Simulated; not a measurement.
# Mo2H5: a trial structure relaxed, part 2 of 3

The task: take a trial cell of Mo2H5 to zero force and stress.

DFT PBE, scalar-relativistic, plane waves, PAW. The steps go on from the part before.

**4. Another rough relaxation**

The end of the coarse run is made exact in the group found at a tolerance of 0.06 Å and reduced to its primitive cell.

The input, input.yaml:

```yaml
crystal:
  lattice:
    - [3.6237371322, 0.0, 0.0]
    - [0.0, 3.6237371322, 0.0]
    - [0.0, 0.0, 7.8044397643]
  atoms:
    - { symbol: H, position: [0.0, 0.0, 0.0458959582] }
    - { symbol: H, position: [0.0, 0.0, 0.5730261387] }
    - { symbol: H, position: [0.0, 0.0, 0.9494314384] }
    - { symbol: H, position: [0.0, 0.5, 0.6849510198] }
    - { symbol: H, position: [0.5, 0.0, 0.6849510198] }
    - { symbol: Mo, position: [0.0, 0.5, 0.4719941026] }
    - { symbol: Mo, position: [0.5, 0.0, 0.4719941026] }
basis:
  ecutwfc: 420
kpoints:
  mp_grid: { grid: [6, 6, 2] }
hamiltonian:
  xc: pbe
scf:
  occupations: { method: gaussian, width: 0.1 }
  lower_state_search: "off"
output:
  forces: true
  stress: true
  eigenvalues: true
relax:
  adjacent_minimum: "off"
  f_tol: 0.04
  max_steps: 70
  cell: { stress_tol: 0.4 }
```

Run with:

```
$ dft run input.yaml --threads 1 --pin off --max-ram 2560MiB --backend cpu --events-out ev --progress --plain --runs-dir out
```

Output:

```text
Warning: RAYON_NUM_THREADS=1 ignored (pool sized by the plan → 1); use --threads N
Engine: dft, x86_64-unknown-linux-gnu
Pseudopotentials: kind: paw
Pseudopotential: H, paw, valence charge 1, recommended cutoff 420 eV (normal), H.paw
Pseudopotential: Mo, paw, valence charge 14, recommended cutoff 420 eV (normal), Mo.paw
Functional definition: PBE
  parameter kappa = 0.804
  parameter beta = 0.06672455060314922
  exchange = pbe_x(kappa = kappa, mu = beta*pi^2/3)
  correlation = pbe_c(beta = beta)
Crystal: 7 atoms, lattice volume = 102.484 Å³
Basis set: ecut = 420 eV, 1995 PW (Γ), exchange–correlation on 50×50×108 points (8 copies of the dense FFT grid, shifted against one another)
Bands: 24, of which v1, the nominal top of the filled ones, is band 17 counted from 1 (16 counted from 0)
Symmetry: 8 space group operations
Space group: P4mm (ITA 99), of the structure as read, at distance tolerance 4.7e-5 Å
k-points: 20 of 72
Non-local potential: H, projectors of the file, l = 0: 2, l = 1: 1
Non-local potential: Mo, projectors of the file, l = 0: 3, l = 1: 2, l = 2: 2, l = 3: 1
PAW form: soft (Blöchl's): semilocal exchange-correlation on the pseudo side does not see the compensation charge
PAW one-centre angular grid: H, 110 points (default); XC on 64 Gauss nodes
PAW one-centre angular grid: Mo, 590 points (default); XC on 64 Gauss nodes
Initial density: superposition of atomic densities (neutral atoms: chi_scale 0, normalization atom), corrected by the library's trained network
Initial wavefunctions: pseudopotential atomic-orbital guess
Functional: x = pbe(κ = 0.804, μ = 0.2195149727645171), c = pbe(β = 0.06672455060314922)
SCF iter   1: F=—  HF=-9987.304124 eV  |F-HF|=—  |Δ(HF+E_count)|=         —  Δρ=6.76e-3  dr2=6.44e-2  ethr=1.77e-3  ⟨swp⟩=6.0  Hψ=2250  notcnv=0
preconditioner: auto → LDOS  [insulator: Δε(μ)=0.208 eV  Ē_g=6.265 eV  σ=0.100 eV  W_gap=0.77  n_scr=16 (ndim 8)  ℏωp=15.1 eV  f_vac=0.260  D(μ)=0.82/eV (n_scr^D=2)  ε∞_Penn≈6.8  β→1.0]
SCF iter   2: F=—  HF=-9987.330710 eV  |F-HF|=—  |Δ(HF+E_count)|=   2.66e-2  Δρ=6.19e-3  dr2=1.32e-1  ethr=1.95e-4  ⟨swp⟩=2.0  Hψ=914  notcnv=0  defer=30
SCF iter   3: F=—  HF=-9987.307347 eV  |F-HF|=—  |Δ(HF+E_count)|=   2.34e-2  Δρ=1.36e-3  dr2=3.95e-3  ethr=1.95e-4  ⟨swp⟩=2.0  Hψ=732  notcnv=0  defer=30
SCF iter   4: F=—  HF=-9987.307454 eV  |F-HF|=—  |Δ(HF+E_count)|=   1.07e-4  Δρ=3.16e-4  dr2=1.69e-4  ethr=1.20e-5  ⟨swp⟩=2.1  Hψ=668  notcnv=0  defer=30
SCF iter   5: F=—  HF=-9987.307510 eV  |F-HF|=—  |Δ(HF+E_count)|=   5.62e-5  Δρ=1.24e-4  dr2=1.92e-5  ethr=5.13e-7  ⟨swp⟩=2.1  Hψ=613  notcnv=0  defer=30
SCF iter   6: F=—  HF=-9987.307528 eV  |F-HF|=—  |Δ(HF+E_count)|=   1.80e-5  Δρ=3.76e-5  dr2=2.15e-6  ethr=5.81e-8  ⟨swp⟩=2.4  Hψ=699  notcnv=0  defer=28
SCF iter   7: F=—  HF=-9987.307529 eV  |F-HF|=—  |Δ(HF+E_count)|=   8.39e-7  Δρ=8.89e-6  dr2=1.28e-7  ethr=6.53e-9  ⟨swp⟩=2.2  Hψ=597  notcnv=0  defer=28
SCF iter   8: F=-9987.307529 eV  HF=-9987.307529 eV  |F-HF|=3.11e-9  |Δ(HF+E_count)|=   1.67e-7  Δρ=2.51e-6  dr2=6.63e-9  ethr=3.03e-10  ⟨swp⟩=10.3  Hψ=1904  notcnv=0
SCF 1 converged in 8 iterations: F = -9987.307529 eV  dr2 = 6.63e-9
relax step   1: F+E_penalty+E_count = -9987.30752946 eV  Δ(F+E_penalty+E_count) = +0.000e0 eV  max|allowed force component| = 1.359e-1 eV/Å  Δτ_max = 0.0000 Å  P = -0.306 GPa  Ω = 102.484 Å³  (8 SCF iters, dr2 threshold 1.00e-7 eV, accepted)
Crystal: 7 atoms, lattice volume = 101.807 Å³
Basis set: ecut = 420 eV, 1971 PW (Γ), exchange–correlation on 50×50×108 points (8 copies of the dense FFT grid, shifted against one another)
Initial density: handed on by an earlier stage of this run
Initial wavefunctions: those handed on with the density
iter 1 solved again at ethr=3.48e-5 eV; its pass at ethr=3.10e-3 eV (dr2=1.15e-2 eV) is discarded
SCF iter   1: F=—  HF=-9987.318058 eV  |F-HF|=—  |Δ(HF+E_count)|=         —  Δρ=4.10e-3  dr2=1.21e-2  ethr=3.48e-5  ⟨swp⟩=1.1  Hψ=2462  notcnv=0
preconditioner: auto → LDOS  [insulator: Δε(μ)=0.217 eV  Ē_g=6.326 eV  σ=0.100 eV  W_gap=0.79  n_scr=16 (ndim 8)  ℏωp=15.2 eV  f_vac=0.268  D(μ)=0.73/eV (n_scr^D=2)  ε∞_Penn≈6.8  β→1.0]
SCF iter   2: F=—  HF=-9987.318519 eV  |F-HF|=—  |Δ(HF+E_count)|=   4.62e-4  Δρ=2.42e-3  dr2=1.37e-2  ethr=3.48e-5  ⟨swp⟩=2.0  Hψ=651  notcnv=0
SCF iter   3: F=—  HF=-9987.316410 eV  |F-HF|=—  |Δ(HF+E_count)|=   2.11e-3  Δρ=1.10e-3  dr2=4.41e-3  ethr=3.48e-5  ⟨swp⟩=2.0  Hψ=642  notcnv=0
SCF iter   4: F=—  HF=-9987.315623 eV  |F-HF|=—  |Δ(HF+E_count)|=   7.87e-4  Δρ=2.61e-4  dr2=2.07e-4  ethr=1.34e-5  ⟨swp⟩=1.6  Hψ=562  notcnv=0
SCF iter   5: F=—  HF=-9987.315604 eV  |F-HF|=—  |Δ(HF+E_count)|=   1.89e-5  Δρ=4.15e-5  dr2=3.68e-6  ethr=6.27e-7  ⟨swp⟩=1.9  Hψ=617  notcnv=0
SCF iter   6: F=-9987.315604 eV  HF=-9987.315604 eV  |F-HF|=2.53e-9  |Δ(HF+E_count)|=   1.12e-7  Δρ=7.72e-6  dr2=8.31e-8  ethr=2.12e-9  ⟨swp⟩=7.5  Hψ=2156  notcnv=0
SCF 2 converged in 6 iterations: F = -9987.315604 eV  dr2 = 8.31e-8
relax step   2: F+E_penalty+E_count = -9987.31560419 eV  Δ(F+E_penalty+E_count) = -8.075e-3 eV  max|allowed force component| = 1.370e-2 eV/Å  Δτ_max = 0.0722 Å  P = +0.237 GPa  Ω = 101.807 Å³  energy of the carried Pulay correction = +4.923e-4 eV  (6 SCF iters, dr2 threshold 7.00e-7 eV, accepted)
Initial wavefunctions: pseudopotential atomic-orbital guess (no wavefunctions were taken with the density)
iter 1 solved again at ethr=2.26e-7 eV; its pass at ethr=3.10e-3 eV (dr2=7.46e-5 eV) is discarded
SCF iter   1: F=—  HF=-9987.314842 eV  |F-HF|=—  |Δ(HF+E_count)|=         —  Δρ=6.29e-5  dr2=3.03e-7  ethr=2.26e-7  ⟨swp⟩=3.9  Hψ=3629  notcnv=0
preconditioner: auto → LDOS  [insulator: Δε(μ)=0.214 eV  Ē_g=6.330 eV  σ=0.100 eV  W_gap=0.79  n_scr=16 (ndim 8)  ℏωp=15.2 eV  f_vac=0.268  D(μ)=0.73/eV (n_scr^D=2)  ε∞_Penn≈6.7  β→1.0]
SCF iter   2: F=—  HF=-9987.315080 eV  |F-HF|=—  |Δ(HF+E_count)|=   2.38e-4  Δρ=1.05e-5  dr2=2.07e-7  ethr=9.18e-10  ⟨swp⟩=3.4  Hψ=1020  notcnv=0
SCF iter   3: F=—  HF=-9987.315080 eV  |F-HF|=—  |Δ(HF+E_count)|=   4.40e-7  Δρ=7.65e-6  dr2=1.77e-7  ethr=6.28e-10  ⟨swp⟩=2.2  Hψ=691  notcnv=0
SCF iter   4: F=—  HF=-9987.315080 eV  |F-HF|=—  |Δ(HF+E_count)|=   3.65e-7  Δρ=2.80e-6  dr2=1.53e-8  ethr=5.37e-10  ⟨swp⟩=1.6  Hψ=542  notcnv=0
SCF iter   5: F=-9987.315080 eV  HF=-9987.315080 eV  |F-HF|=4.75e-9  |Δ(HF+E_count)|=   3.80e-8  Δρ=6.76e-7  dr2=1.02e-9  ethr=1.36e-11  ⟨swp⟩=3.5  Hψ=1802  notcnv=0
SCF 3 converged in 5 iterations: F = -9987.315080 eV  dr2 = 1.02e-9
relax step   3: F+E_penalty+E_count = -9987.31507998 eV  Δ(F+E_penalty+E_count) = +5.242e-4 eV  max|allowed force component| = 1.378e-2 eV/Å  Δτ_max = 0.0000 Å  P = +0.234 GPa  Ω = 101.807 Å³  stress off target by 2.68e-1 GPa  SCF on the basis re-selected at this cell (its energy is not comparable with the rows above)  (5 SCF iters)
basis re-selected at this cell: Δ(F+E_penalty+E_count) = +5.242e-4 eV, ΔP = -0.003 GPa vs the last step (what re-selecting the basis moved, of the pressure what is left beyond the Pulay correction that the steps carried, after the strain that the cell walked since its last selection, with what the two solves' SCF thresholds leave and, on support functions, any second-order correction that the steps lacked; it is no measure of the basis error at this ecutwfc). This SCF's stress stands 2.68e-1 GPa from its target on what of the cell is left free (relax.cell.stress_tol is 4.00e-1 GPa) and its largest allowed force component is 1.38e-2 eV/Å (relax.f_tol is 4.00e-2 eV/Å): within both
SCF converged after 5 iterations
Free energy (F): -9987.315080 eV
Harris-Foulkes:  -9987.315080 eV  (|F-HF|=4.75e-9)
Internal energy: -9987.311439 eV  (E = F + TS)
E sigma→0 (E₀):  -9987.313260 eV
Entropy (-TS):   -0.003641 eV (-0.520 meV/atom)
Fermi energy:    3.507599 eV
--- Per-component energies (eV) ---
  E_band       = -590.625062
  E_kinetic    = 949.493995
  E_local      = -5979.065380  (includes V_loc(G=0)·N_el)
  E_nonlocal   = 297.716844
  E_hartree    = 2473.089188
  E_xc         = -408.667050
  E_vxc        = -511.602911  (∫ρ·V_xc dr)
  E_paw        = -6406.650052  (= ΣΔE_a)
  E_vpaw       = -293.340079  (= ΣTr[D̂ρ^β])
  E_aug_tail   = -0.005881  (compensation charges beyond the density's cutoff)
  E_ewald      = -913.223102
  E_smearing   = -0.003641  (= −TS)
  E_closure    = 0.000000  (closes the sum)
  Σ components = -9987.315080   (vs F -9987.315080, Δ=0.00e0)
--- Forces (eV/Å), atoms counted from 1 ---
  atom   1  H      0.00000000     0.00000000    -0.01136539
  atom   2  H      0.00000000     0.00000000    -0.00938438
  atom   3  H     -0.00000000    -0.00000000     0.01017564
  atom   4  H     -0.00000000    -0.00000000     0.01377487
  atom   5  H     -0.00000000    -0.00000000     0.01377487
  atom   6  Mo    -0.00000000     0.00000000    -0.00849433
  atom   7  Mo     0.00000000    -0.00000000    -0.00849433
  max |Σ_I F_I| component: 1.30e-5 eV/Å
--- Stress (GPa, compression-positive) ---
        0.216163      -0.000000       0.000000
       -0.000000       0.216163      -0.000000
        0.000000      -0.000000       0.268332
  P = ⅓ Tr σ = 0.2336 GPa (2.336 kbar)
--- Band table (eV; the first three rows and the last of 20) ---
  k-point 0: bands = ["-57.1835", "-56.6989", "-31.8655", "-31.8655", "-31.1798", "-30.7603", "-30.3841", "-30.3841", "-4.2983", "-1.7612", "-1.0636", "-0.5652", "-0.2357", "2.2105", "2.2105", "2.3272", "3.4293", "6.2740", "6.2740", "7.8288", "8.0861", "9.7094", "10.5184", "10.7660"]
  k-point 1: bands = ["-57.1835", "-56.6989", "-31.8655", "-31.8655", "-31.1798", "-30.7603", "-30.3841", "-30.3841", "-4.2891", "-1.6809", "-1.2279", "-0.5560", "-0.2357", "2.2102", "2.2102", "2.3284", "3.6609", "6.2740", "6.2740", "7.7507", "8.0860", "9.6686", "9.6839", "10.5184"]
  k-point 2: bands = ["-57.1511", "-56.7314", "-31.7882", "-31.7758", "-31.1508", "-30.7875", "-30.5056", "-30.4920", "-3.9509", "-1.5949", "-0.8029", "-0.2104", "0.1925", "1.7782", "2.3541", "2.4161", "3.3170", "5.9023", "6.1030", "7.4291", "8.3650", "8.4592", "9.1568", "10.6728"]
  k-point 19: bands = ["-56.9362", "-56.9362", "-32.2245", "-32.0333", "-30.9583", "-30.9583", "-30.2900", "-30.1571", "-2.0266", "-0.9243", "0.7288", "0.7288", "0.8358", "0.8358", "0.9586", "3.0447", "4.6547", "4.6547", "6.2473", "6.7851", "6.9709", "7.3846", "7.3846", "10.7589"]
--- Relaxed structure (2 steps of the walk, 2 accepted, 1 SCFs on fresh bases) ---
  F+E_penalty+E_count = -9987.31507998 eV   max|allowed force component| = 1.378e-2 eV/Å   (the final SCF, on the basis selected at the relaxed cell)
  cell:  # Å, volume = 101.8072 Å³
    - [3.6008649822898176, 0.0, -2.3302302156636144e-36]
    - [0.0, 3.6008649822898176, 0.0]
    - [-5.018614952364804e-36, 0.0, 7.851719952710261]
  atoms:
    - { symbol: H, position: [1.157858806310518e-34, 0.0, 0.041569009429958864] }
    - { symbol: H, position: [-9.680458872432203e-35, 0.0, 0.5822723279871417] }
    - { symbol: H, position: [1.1578588063105182e-34, 0.0, 0.9456995945488855] }
    - { symbol: H, position: [-3.796258381345961e-36, 0.5, 0.6839346182340015] }
    - { symbol: H, position: [0.5, 0.0, 0.6839346182340015] }
    - { symbol: Mo, position: [-4.365697138547855e-35, 0.5, 0.4724168058330055] }
    - { symbol: Mo, position: [0.5, 0.0, 0.4724168058330055] }
```

It took 14 s on 1 thread of Intel Xeon at 2.70GHz, shared host; peak memory 0.37 GiB.

The steps of the relaxation:

| step | energy from step 1 (eV/cell) | largest force component (eV/Å) | pressure (GPa) | volume (Å³) |
| --- | --- | --- | --- | --- |
| 1 | 0.0000 | 0.1359 | -0.31 | 102.48 |
| 2 | -0.0081 | 0.0137 | 0.24 | 101.81 |
| 3 | -0.0076 | 0.0138 | 0.23 | 101.81 |

Step 1 is the start. Step 3 repeats the geometry before it on a plane-wave basis chosen anew for that cell, so its energy need not be comparable with the rows above.

|  | before | after | change |
| --- | --- | --- | --- |
| a (Å) | 3.624 | 3.601 | -0.6 % |
| b (Å) | 3.624 | 3.601 | -0.6 % |
| c (Å) | 7.804 | 7.852 | +0.6 % |
| volume (Å³/atom) | 14.64 | 14.54 | -0.7 % |
| shortest distance (Å) | 0.753 | 0.753 | 0.0 % |
| space group (0.01 Å) | P4mm | P4mm | same |

Forces and stress were held to the start's 8 operations: a distortion of lower symmetry was not tested.

**5. Spin check on a coarse mesh**

The input, input.yaml:

```yaml
crystal:
  lattice:
    - [3.6008649823, 0.0, 0.0]
    - [0.0, 3.6008649823, 0.0]
    - [0.0, 0.0, 7.8517199527]
  atoms:
    - { symbol: H, position: [0.0, 0.0, 0.0415690094] }
    - { symbol: H, position: [0.0, 0.0, 0.582272328] }
    - { symbol: H, position: [0.0, 0.0, 0.9456995945] }
    - { symbol: H, position: [0.0, 0.5, 0.6839346182] }
    - { symbol: H, position: [0.5, 0.0, 0.6839346182] }
    - { symbol: Mo, position: [0.0, 0.5, 0.4724168058], spin: 1.0 }
    - { symbol: Mo, position: [0.5, 0.0, 0.4724168058], spin: 1.0 }
basis:
  ecutwfc: 420
kpoints:
  mp_grid: { grid: [6, 6, 2] }
hamiltonian:
  xc: pbe
scf:
  occupations: { method: gaussian, width: 0.1 }
  lower_state_search: "off"
output:
  forces: true
  stress: true
  eigenvalues: true
  populations: true
magnetization:
  spin_polarized: true
```

Run with:

```
$ dft run input.yaml --threads 1 --pin off --max-ram 2560MiB --backend cpu --events-out ev --progress --plain --runs-dir out
```

Output, cut to the lines that bear on the results:

```text
[...]
SCF converged after 17 iterations
Magnetization: 0.0000 μB (16.5000 up, 16.5000 down)
Absolute magnetization: 0.0000 μB (∫|ρ↑−ρ↓|, with the PAW one-centre terms)
Spin contamination: 0.0000 ħ² per cell (⟨S²⟩ above its minimum at these occupations)
[...]
Free energy (F): -9987.315080 eV
[...]
E sigma→0 (E₀):  -9987.313260 eV
Entropy (-TS):   -0.003641 eV (-0.520 meV/atom)
Fermi energy:    3.507597 eV
[...]
  P = ⅓ Tr σ = 0.2336 GPa (2.336 kbar)
--- Band table (eV; the first three rows and the last of 40) ---
[... band rows left out ...]
[...]
--- Löwdin populations: 7 sites ---
  site symbol       q [e]    m [muB]
     0      H      0.9854    -0.0000
     1      H      1.0155     0.0000
     2      H      0.9687     0.0000
     3      H      1.0234     0.0000
     4      H      1.0234     0.0000
     5     Mo     13.8959     0.0000
     6     Mo     13.8959     0.0000
  spilling = 0.005810 (of n_electrons = 33.000000)
```

It took 17 s on 1 thread of Intel Xeon at 2.70GHz, shared host; peak memory 0.38 GiB.

By site:

```csv
atom,Löwdin electrons
H1,0.99
H2,1.02
H3,0.97
H4,1.02
H5,1.02
Mo6,13.90
Mo7,13.90
```

The Löwdin counts miss 0.19 of the 33 electrons, which the atomic orbitals do not span, so they are no charges.

The same cell is solved with trial moments on Mo. The largest site moment that stays is 0.00 μB and the cell's total 0.00 μB. The workflow keeps spin only above 0.25 μB on a site, so the next run goes without spin.

(Part 2 of 3 ends here.)
